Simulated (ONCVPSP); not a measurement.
**Einsteinium: generating and testing an ONCV potential**

Do these settings give a usable potential? It is generated, then checked for transferability, scattering, ghosts and hardness.

Method: ONCVPSP 4.0.1, PBEsol, scalar-relativistic.

## (1) The design

The settings as typed:

```
element                 : einsteinium (Es, Z = 99)
type                    : optimised norm-conserving Vanderbilt (ONCV)
frozen core             : [Xe] 4f14 5d10
valence charge          : 21
reference configuration : 5f11 6s2 6p6 6d0.5 7s1.5
partial waves           : 6s+7s: rc 1.95 bohr, ncon 3, nbas 7, qcut 7.1 1/bohr, 2 projectors; 6p: rc 1.60 bohr, ncon 4, nbas 7, qcut 4.1 1/bohr, 2 projectors, debl 2.5 Ha; 6d: rc 4.00 bohr, ncon 4, nbas 8, qcut 4.3 1/bohr, 2 projectors, debl 1.6 Ha; 5f: rc 1.10 bohr, ncon 3, nbas 8, qcut 9.7 1/bohr, 3 projectors, debl 1.1 Ha
local potential         : polynomial inside 0.85 bohr (lpopt 5, dvloc0 4 Ha)
core correction         : Teter function, fcfact 1.75, rcfact 1.65
```

## (2) The generation run

Contents of Es.dat:

```
# ATOM AND REFERENCE CONFIGURATION
# atsym  z   nc   nv     iexc    psfile
  Es 99.00   13    5  -116133      upf
#
#   n    l    f
    1    0    2.00
    2    0    2.00
    2    1    6.00
    3    0    2.00
    3    1    6.00
    3    2   10.00
    4    0    2.00
    4    1    6.00
    4    2   10.00
    4    3   14.00
    5    0    2.00
    5    1    6.00
    5    2   10.00
    5    3   11.00
    6    0    2.00
    6    1    6.00
    6    2    0.50
    7    0    1.50
#
# PSEUDOPOTENTIAL AND OPTIMIZATION
# lmax
    3
#
#   l,   rc,      ep,       ncon, nbas, qcut
    0    1.95    0.00    3    7    7.10
    1    1.60    0.00    4    7    4.10
    2    4.00    0.00    4    8    4.30
    3    1.10    0.00    3    8    9.70
#
# LOCAL POTENTIAL
# lloc, lpopt,  rc(5),   dvloc0
    4    5    0.85    4.00
#
# VANDERBILT-KLEINMAN-BYLANDER PROJECTORs
# l, nproj, debl
    0    2    3.80
    1    2    2.50
    2    2    1.60
    3    3    1.10
#
# MODEL CORE CHARGE
# icmod, fcfact, rcfact
    3    1.75    1.65
#
# LOG DERIVATIVE ANALYSIS
# epsh1, epsh2, depsh
   -4.00    5.00    0.02
#
# OUTPUT GRID
# rlmax, drl
    6.00    0.01
#
# TEST CONFIGURATIONS
# ncnf
    4
# nvcnf
#   n    l    f
    5
    5    3   11.00
    6    0    2.00
    6    1    6.00
    6    2    0.00
    7    0    2.00
#
    5
    5    3   11.00
    6    0    2.00
    6    1    6.00
    6    2    0.00
    7    0    1.00
#
    5
    5    3   11.00
    6    0    2.00
    6    1    6.00
    6    2    0.00
    7    0    0.00
#
    5
    5    3   12.00
    6    0    2.00
    6    1    6.00
    6    2    0.00
    7    0    0.00
#
```

Started as:

```console
$ oncvpsp.x < Es.dat > Es.out
```

Output in Es.out (without the consistency checks and plot data):

```text
ONCVPSP  (Optimized Norm-Conservinng Vanderbilt PSeudopotential)
scalar-relativistic version 4.0.1

#   n    l    f        energy (Ha)
    1    0    2.00    -5.1203598E+03
    2    0    2.00    -9.8529430E+02
    2    1    6.00    -7.9370857E+02
    3    0    2.00    -2.5442252E+02
    3    1    6.00    -2.0220572E+02
    3    2   10.00    -1.6235463E+02
    4    0    2.00    -6.7468617E+01
    4    1    6.00    -5.0489634E+01
    4    2   10.00    -3.5315831E+01
    4    3   14.00    -1.9867313E+01
    5    0    2.00    -1.5422120E+01
    5    1    6.00    -9.9959372E+00
    5    2   10.00    -4.8284111E+00
    5    3   11.00    -1.6591545E-01
    6    0    2.00    -2.1386104E+00
    6    1    6.00    -9.0216069E-01
    6    2    0.50    -2.5285062E-02
    7    0    1.50    -1.4987604E-01

Reference configufation results
  iterations    39
  all-electron total energy (Ha)   -3.38230629D+04

Begin loop to  construct optimized pseudo wave functions
and semi-local pseudopoentials for all angular momenta

Calculating optimized projector #   1

 for l=   0

    Fraction of norm inside rc  0.937428
    Optimizing pswf for qcut=   7.11 a_B^-1,  ecut=  25.25 Ha
    Residual kinetic energy error=  3.79D-07 Ha

    Energy error per electron        Cutoff
         Ha          eV             Ha
         0.01000     0.27211       12.99
         0.00100     0.02721       16.63
         0.00010     0.00272       19.56
         0.00001     0.00027       21.89

Calculating optimized projector #   2

 for l=   0

    Fraction of norm inside rc  0.046802
    Optimizing pswf for qcut=   7.11 a_B^-1,  ecut=  25.25 Ha
    Residual kinetic energy error=  8.80D-08 Ha

    Energy error per electron        Cutoff
         Ha          eV             Ha
         0.01000     0.27211        9.72
         0.00100     0.02721       14.45
         0.00010     0.00272       18.18
         0.00001     0.00027       20.91

   Wellstate for l =  1  n =  8
     eigenvalue =   1.5978
     asymptotic potential =   2.0978
     half-point radius =  4.0589

Calculating optimized projector #   1

 for l=   1

    Fraction of norm inside rc  0.525563
    Optimizing pswf for qcut=   4.09 a_B^-1,  ecut=   8.38 Ha
    Residual kinetic energy error=  2.68D-02 Ha

    Energy error per electron        Cutoff
         Ha          eV             Ha
         0.01000     0.27211       19.27
         0.00100     0.02721       50.47
         0.00010     0.00272       59.46
         0.00001     0.00027       81.24

Calculating optimized projector #   2

 for l=   1

    Fraction of norm inside rc  0.071960
    Optimizing pswf for qcut=   4.09 a_B^-1,  ecut=   8.38 Ha
    Residual kinetic energy error=  1.58D-02 Ha

    Energy error per electron        Cutoff
         Ha          eV             Ha
         0.01000     0.27211       10.20
         0.00100     0.02721       26.82
         0.00010     0.00272       54.63
         0.00001     0.00027       82.28

   Wellstate for l =  2  n =  9
     eigenvalue =   1.5747
     asymptotic potential =   2.0747
     half-point radius =  6.7333

Calculating optimized projector #   1

 for l=   2

    Fraction of norm inside rc  0.577073
    Optimizing pswf for qcut=   4.30 a_B^-1,  ecut=   9.25 Ha
    Residual kinetic energy error=  1.02D-08 Ha

    Energy error per electron        Cutoff
         Ha          eV             Ha
         0.01000     0.27211        3.40
         0.00100     0.02721        4.85
         0.00010     0.00272        6.10
         0.00001     0.00027        6.95

Calculating optimized projector #   2

 for l=   2

    Fraction of norm inside rc  0.259694
    Optimizing pswf for qcut=   4.30 a_B^-1,  ecut=   9.25 Ha
    Residual kinetic energy error=  5.05D-08 Ha

    Energy error per electron        Cutoff
         Ha          eV             Ha
         0.01000     0.27211        5.04
         0.00100     0.02721        6.38
         0.00010     0.00272        7.18
         0.00001     0.00027        8.03

   Wellstate for l =  3  n =  6
     eigenvalue =   0.9341
     asymptotic potential =   1.4341
     half-point radius =  3.9969

   Wellstate for l =  3  n =  7
     eigenvalue =   2.0341
     asymptotic potential =   2.5341
     half-point radius =  3.9746

Calculating optimized projector #   1

 for l=   3

    Fraction of norm inside rc  0.553255
    Optimizing pswf for qcut=   9.69 a_B^-1,  ecut=  46.97 Ha
    Residual kinetic energy error=  1.69D-02 Ha

    Energy error per electron        Cutoff
         Ha          eV             Ha
         0.01000     0.27211       52.19
         0.00100     0.02721      231.37
         0.00010     0.00272      398.27

Calculating optimized projector #   2

 for l=   3

    Fraction of norm inside rc  0.058448
    Optimizing pswf for qcut=   9.69 a_B^-1,  ecut=  46.97 Ha
    Residual kinetic energy error=  2.89D-03 Ha

    Energy error per electron        Cutoff
         Ha          eV             Ha
         0.01000     0.27211       41.20
         0.00100     0.02721       53.88
         0.00010     0.00272      236.31
         0.00001     0.00027      462.41

Calculating optimized projector #   3

 for l=   3

    Fraction of norm inside rc  0.049910
    Optimizing pswf for qcut=   9.69 a_B^-1,  ecut=  46.97 Ha
    Residual kinetic energy error=  4.42D-03 Ha

    Energy error per electron        Cutoff
         Ha          eV             Ha
         0.01000     0.27211       43.09
         0.00100     0.02721       55.08
         0.00010     0.00272      161.53
         0.00001     0.00027      409.50

Construct Vanderbilt / Kleinmman-Bylander projectors

B matrix Hermiticity error, ll=   0
   1   2    2.2301E-04

  Orthonormal projector coefficients  1.9461E+01  1.6631E+00

B matrix Hermiticity error, ll=   1
   1   2   -3.2021E-04

  Orthonormal projector coefficients  1.8535E+01  2.4773E+00

B matrix Hermiticity error, ll=   2
   1   2    4.8639E-05

  Orthonormal projector coefficients  5.3073E+00 -1.1065E+00

B matrix Hermiticity error, ll=   3
   1   2    2.0744E-04
   1   3   -4.1741E-04
   2   3    7.5362E-05

  Orthonormal projector coefficients -2.4456E+03 -1.0421E+02 -1.4790E+01

Model core correction analysis
  based on d2Exc/dn_idn_j

d2excae - all-electron derivatives

   -1.485188D-02   -1.426923D-02   -1.055146D-02   -2.543994D-03
   -1.903711D-03
   -1.426910D-02   -2.070067D-02   -1.620525D-02   -2.555184D-03
   -1.130752D-03
   -1.055130D-02   -1.620520D-02   -1.872745D-02   -6.082031D-03
   -3.414767D-03
   -2.543816D-03   -2.555150D-03   -6.081878D-03   -1.806415D-02
   -2.086355D-02
   -1.903203D-03   -1.130586D-03   -3.413804D-03   -2.085770D-02
   -2.793520D-02

d2excps - pseudofunction derivatives with no core correction

   -2.653178D-02   -2.158648D-02   -1.367772D-02   -2.687855D-03
   -2.424124D-03
   -2.158650D-02   -2.331121D-02   -1.760387D-02   -2.690034D-03
   -1.329622D-03
   -1.367765D-02   -1.760385D-02   -1.944408D-02   -6.147151D-03
   -3.508007D-03
   -2.687677D-03   -2.690001D-03   -6.146988D-03   -1.831951D-02
   -2.102709D-02
   -2.423637D-03   -1.329463D-03   -3.507037D-03   -2.102126D-02
   -2.795392D-02

rms 2nd derivative error    3.317461E-03

rmatch, rhocmatch    0.9265   18.4881

Teter function model core charge with specified parameters

d2excps - pseudofunction derivatives with core correction

   -1.965318D-02   -1.663989D-02   -1.136339D-02   -2.537168D-03
   -2.124970D-03
   -1.663986D-02   -1.858048D-02   -1.489792D-02   -2.483365D-03
   -1.112466D-03
   -1.136328D-02   -1.489783D-02   -1.757408D-02   -5.983717D-03
   -3.429282D-03
   -2.536987D-03   -2.483320D-03   -5.983541D-03   -1.830281D-02
   -2.102235D-02
   -2.124467D-03   -1.112296D-03   -3.428317D-03   -2.101653D-02
   -2.793434D-02

rms 2nd derivative error    1.343005E-03

Pseudoatom total energy -143.591765

Diagnostic tests using Vanderbilt-Kleinman-Bylander pseudopotentials
  1 or more projectors used as specified by nproj input data

   l    rcore       rmatch      e in        delta e   norm test  slope test

   0   1.9570023   2.0164211  -2.1386104   0.0000014   1.0001925   1.0001867
   0   1.9570023   2.0164211  -0.1498760   0.0000029   1.0000432   1.0000303

   1   1.6064158   1.6551901  -0.9021607  -0.0000074   1.0001294   1.0001579
   1   1.6064158   1.6551901   1.5978393   0.0000048   1.0004483   1.0004483

   2   4.0118901   4.1336997  -0.0252851   0.0000000   1.0000132   1.0000125
   2   4.0118901   4.1336997   1.5747149   0.0000006   1.0000382   1.0000382

   3   1.1020091   1.1354685  -0.1659155  -0.0006585   1.0001584   0.9990763
   3   1.1020091   1.1354685   0.9340846  -0.0009710   1.0004022   1.0004022
   3   1.1020091   1.1354685   2.0340846  -0.0005347   1.0004639   1.0004639

 Testing for bound ghosts
   n   l    E NL Schr. Eq   E Basis Diag.   E Cutoff

       0                      -21.664757     49.72  WARNING - GHOST(-)
   1   0       -2.138609       -2.138593     49.72
   2   0       -0.149873       -0.101696     49.72

       1                       -5.931935     85.89  WARNING - GHOST(-)
   2   1       -0.902168       -0.901294     85.89

       2                       -4.448914     21.37  WARNING - GHOST(-)
   3   2       -0.025285       -0.023985     21.37

       3                    -2304.895952    406.03  WARNING - GHOST(-)
   4   3       -0.166574       -0.152108    406.03

 Testing for highly-localized positive-energy ghosts
       l    <radius>/rc     E Basis Diag.   E Cutoff

       0        0.980767        6.600895     49.72  WARNING - GHOST(+)

Test configuration 0

   n   l     f        eae           eps        diff
   1   0  2.0000-5120.35982507
   2   0  2.0000 -985.29429722
   2   1  6.0000 -793.70857070
   3   0  2.0000 -254.42251668
   3   1  6.0000 -202.20571558
   3   2 10.0000 -162.35463119
   4   0  2.0000  -67.46861681
   4   1  6.0000  -50.48963373
   4   2 10.0000  -35.31583098
   4   3 14.0000  -19.86731254
   5   0  2.0000  -15.42211986
   5   1  6.0000   -9.99593723
   5   2 10.0000   -4.82841110
   5   3 11.0000   -0.16591545   -0.16657391   -6.58D-04
   6   0  2.0000   -2.13861036   -2.13860893    1.42D-06
   6   1  6.0000   -0.90216069   -0.90216811   -7.41D-06
   6   2  0.5000   -0.02528506   -0.02528506    2.47D-09
   7   0  1.5000   -0.14987604   -0.14987311    2.92D-06

    Total energies and differences
      AE_ref= -3.38230629D+04  AE_tst= -3.38230629D+04  dif=  0.00D+00
      PS_ref= -1.43591765D+02  PS_tst= -1.43591765D+02  dif=  2.84D-14
      PSP excitation error= -2.84D-14

Test configuration 1

   n   l     f        eae           eps        diff
   1   0  2.0000-5120.35991401
   2   0  2.0000 -985.29503134
   2   1  6.0000 -793.70931077
   3   0  2.0000 -254.42313042
   3   1  6.0000 -202.20632674
   3   2 10.0000 -162.35529522
   4   0  2.0000  -67.46923782
   4   1  6.0000  -50.49027037
   4   2 10.0000  -35.31648691
   4   3 14.0000  -19.86794804
   5   0  2.0000  -15.42292921
   5   1  6.0000   -9.99684732
   5   2 10.0000   -4.82956565
   5   3 11.0000   -0.16739899   -0.16741369   -1.47D-05
   6   0  2.0000   -2.14070446   -2.14021969    4.85D-04
   6   1  6.0000   -0.90352061   -0.90339172    1.29D-04
   7   0  2.0000   -0.14841487   -0.14839878    1.61D-05

    Total energies and differences
      AE_ref= -3.38230629D+04  AE_tst= -3.38231252D+04  dif= -6.23D-02
      PS_ref= -1.43591765D+02  PS_tst= -1.43654103D+02  dif= -6.23D-02
      PSP excitation error=  7.80D-05

Test configuration 2

psatom: WARNING lschvkbb convergence error n,l,iter=   3   2   4
ea(ii),et,emin,emax -2.740139E-02 -3.014152E-02 -3.014152E-02 -3.014152E-02
run_config: WARNING for fully non-local PS atom, stg. 1
 WARNING no output for configuration 3

Test configuration 3

psatom: WARNING lschvkbb convergence error n,l,iter=   3   2   3
ea(ii),et,emin,emax -2.528506E-02 -2.781357E-02 -2.781357E-02 -2.781357E-02
run_config: WARNING for fully non-local PS atom, stg. 1
 WARNING no output for configuration 4

Test configuration 4

   n   l     f        eae           eps        diff
   1   0  2.0000-5120.40401572
   2   0  2.0000 -985.33017841
   2   1  6.0000 -793.74475430
   3   0  2.0000 -254.44959703
   3   1  6.0000 -202.23272548
   3   2 10.0000 -162.38196376
   4   0  2.0000  -67.49616941
   4   1  6.0000  -50.51735775
   4   2 10.0000  -35.34348466
   4   3 14.0000  -19.89409488
   5   0  2.0000  -15.45014023
   5   1  6.0000  -10.02636070
   5   2 10.0000   -4.86414955
   5   3 12.0000   -0.23255526   -0.23226906    2.86D-04
   6   0  2.0000   -2.21560544   -2.21334558    2.26D-03
   6   1  6.0000   -1.00891751   -1.00881472    1.03D-04

    Total energies and differences
      AE_ref= -3.38230629D+04  AE_tst= -3.38228836D+04  dif=  1.79D-01
      PS_ref= -1.43591765D+02  PS_tst= -1.43410460D+02  dif=  1.81D-01
      PSP excitation error= -1.99D-03
```

Wall time 5.6 s (1 thread, shared host).

All-electron and pseudo partial waves u(r) = r·R(r), from the program's wave files:

| r (bohr) | 6d AE | 6d PS |
| --- | --- | --- |
| 0.200 | 0.1027 | 0.0018 |
| 0.400 | -0.0454 | 0.0139 |
| 0.600 | -0.1923 | 0.0435 |
| 0.800 | -0.1038 | 0.0930 |
| 1.000 | 0.0604 | 0.1597 |
| 1.200 | 0.2098 | 0.2364 |
| 1.400 | 0.3216 | 0.3138 |
| 1.600 | 0.3977 | 0.3831 |
| 1.800 | 0.4459 | 0.4380 |
| 2.000 | 0.4739 | 0.4754 |
| 2.200 | 0.4880 | 0.4961 |
| 2.400 | 0.4925 | 0.5030 |
| 2.600 | 0.4908 | 0.5002 |
| 2.800 | 0.4850 | 0.4917 |
| 3.000 | 0.4766 | 0.4805 |
| 3.200 | 0.4665 | 0.4683 |
| 3.400 | 0.4553 | 0.4559 |
| 3.600 | 0.4434 | 0.4435 |
| 3.800 | 0.4309 | 0.4309 |
| 4.000 | 0.4179 | 0.4179 |
| 4.200 | 0.4047 | 0.4047 |
| 4.400 | 0.3911 | 0.3911 |
| 4.600 | 0.3775 | 0.3774 |
| 4.800 | 0.3637 | 0.3637 |
| 5.000 | 0.3499 | 0.3499 |
| 5.200 | 0.3362 | 0.3362 |

Densities times 4π (e/bohr³); a dash where the program caps the true core:

| r (bohr) | pseudo valence | true core | model core |
| --- | --- | --- | --- |
| 0.200 | 0.5124 | – | 30.65 |
| 0.600 | 20.31 | 116.5 | 19.73 |
| 1.000 | 14.94 | 11.2 | 7.848 |
| 1.400 | 6.226 | 0.6362 | 1.726 |
| 1.800 | 2.179 | 0.03555 | 0.1545 |
| 2.200 | 0.7446 | 0.002087 | 0.0009154 |
| 2.600 | 0.2877 | 0.0001279 | 0.0006417 |
| 3.000 | 0.1342 | 8.088e-06 | 7.103e-06 |
| 3.400 | 0.07418 | 5.665e-07 | 2.93e-05 |
| 3.800 | 0.04553 | 0 | 1.142e-07 |
| 4.200 | 0.02929 | 0 | 2.968e-06 |
| 4.600 | 0.01912 | 0 | 0 |
| 5.000 | 0.0125 | 0 | 0 |

## (3) The configuration tests of the same run

2 tests gave no usable energy difference (5f11 6s2 6p6 6d0 7s1; 5f11 6s2 6p6 6d0 7s0).

Excitation and ionisation energies from 5f11 6s2 6p6 6d0.5 7s1.5, with the error of the potential.

| valence configuration | charge | ΔE all-electron (eV) | error AE − PS (meV) |
| --- | --- | --- | --- |
| 5f11 6s2 6p6 6d0 7s2 | 0 | -1.694 | +2.1 |
| 5f12 6s2 6p6 6d0 7s0 | +1 | 4.879 | -54 |

## (4) Logarithmic derivatives

Taken from the files of the generation run. The phase is arctan(r·R′/R) of the radial function R, unwrapped, with energies in Ha. A pole is an energy at which the radial function vanishes at the test radius. The pseudo phase is shifted by a multiple of π to meet the all-electron one at the reference energy. Levels narrower than the energy grid can be missing from the poles. The last column is the largest difference on the grid between −0.5 and +0.5 Ha.

```tsv
channel	radius (bohr)	reference (Ha)	poles AE	poles PS	window around the reference with phases within 0.05 rad (Ha)	largest difference near zero (rad)
s	1.98	-0.15	-1.75	-1.75	the whole range	0.000
p	1.63	-0.90	1.79	1.79	the whole range	0.000
d	4.06	-0.03	0.13, 1.43, 3.60	0.13, 1.43, 3.65	below 2.2	0.003
f	1.12	-0.17	3.12	3.12	the whole range	0.001
```

Phases (rad) along the scan:

| E (Ha) | d AE | d PS | f AE | f PS |
| --- | --- | --- | --- | --- |
| -3.98 | 1.475 | 1.475 | 0.970 | 0.970 |
| -3.50 | 1.468 | 1.468 | 0.876 | 0.876 |
| -3.02 | 1.459 | 1.459 | 0.743 | 0.743 |
| -2.54 | 1.448 | 1.448 | 0.544 | 0.544 |
| -2.06 | 1.432 | 1.432 | 0.249 | 0.248 |
| -1.58 | 1.409 | 1.409 | -0.145 | -0.146 |
| -1.10 | 1.369 | 1.369 | -0.549 | -0.550 |
| -0.62 | 1.278 | 1.278 | -0.863 | -0.864 |
| -0.14 | 0.351 | 0.352 | -1.076 | -1.076 |
| 0.34 | -1.896 | -1.893 | -1.220 | -1.220 |
| 0.82 | -4.399 | -4.396 | -1.321 | -1.322 |
| 1.30 | -4.678 | -4.678 | -1.397 | -1.397 |
| 1.78 | -4.810 | -4.809 | -1.455 | -1.455 |
| 2.26 | -5.510 | -5.455 | -1.503 | -1.503 |
| 2.74 | -7.681 | -7.669 | -1.543 | -1.543 |
| 3.22 | -7.806 | -7.801 | -1.578 | -1.578 |
| 3.70 | -7.865 | -7.860 | -1.610 | -1.610 |
| 4.18 | -7.927 | -7.927 | -1.641 | -1.641 |
| 4.66 | -8.123 | -8.269 | -1.670 | -1.670 |

## (5) Convergence and ghost test

From the same output: the cutoffs (Ha) at which the residual kinetic energy of the hardest occupied pseudo-wave falls to 1 and 0.1 mHa per electron are 231 Ha and 398 Ha.

The program's own ghost test: GHOST(-) flagged for s at -589.5 eV, p at -161.4 eV, d at -121.1 eV, f at -62719.4 eV; GHOST(+) flagged for s at 179.6 eV.

Cutoff (Ha) at which the first wave of each channel reaches a given error (Ha per electron):

| error | s | p | d | f |
| --- | --- | --- | --- | --- |
| 1.0e-02 | 13.0 | 19.3 | 3.4 | 52.2 |
| 3.2e-03 | 15.0 | 42.4 | 4.2 | 145.9 |
| 1.0e-03 | 16.6 | 50.5 | 4.8 | 231.4 |
| 3.2e-04 | 18.3 | 55.5 | 5.5 | 301.8 |
| 1.0e-04 | 19.6 | 59.5 | 6.1 | 398.3 |

## (6) Results

```
                                                quantity                                                                 value
  cutoffs for 1 and 0.1 mHa per electron, occupied waves                                                     231 Ha and 398 Ha
                                            bound ghosts  s at -589.53 eV, p at -161.42 eV, d at -121.06 eV, f at -62719.41 eV
                                          GHOST(+) flags                                                           s at 180 eV
                       largest miss of a reference level                                                           18 meV (5f)
                            largest test error (AE − PS)                  -54 meV, for 5f12 6s2 6p6 6d0 7s0 (2 tests unsolved)
largest phase difference near zero energy, channels read                                                             0.003 rad
 rms error of d²Exc/dn², without and with the model core                                                     3.32 and 1.34 mHa
```

In words: A bound ghost (s, p, d, f) makes it unfit for use: electrons can fall into a state that the atom doesn't have. By total energies transferability is fair where solved: the largest error is 54 meV on 4.9 eV, for 5f12 6s2 6p6 6d0 7s0. Of the tests 2 gave no usable energy difference, which is a warning in itself. By its cutoff, 231 Ha for the looser tolerance, it is very hard. At the looser tolerance the 5f wave is the slowest; 6p needs 50 Ha. Near zero energy the phases of the channels with partial waves agree within 0.003 rad. The program also flags highly localised states, GHOST(+) (s). These are tests on the free atom; a crystal test is still owed.
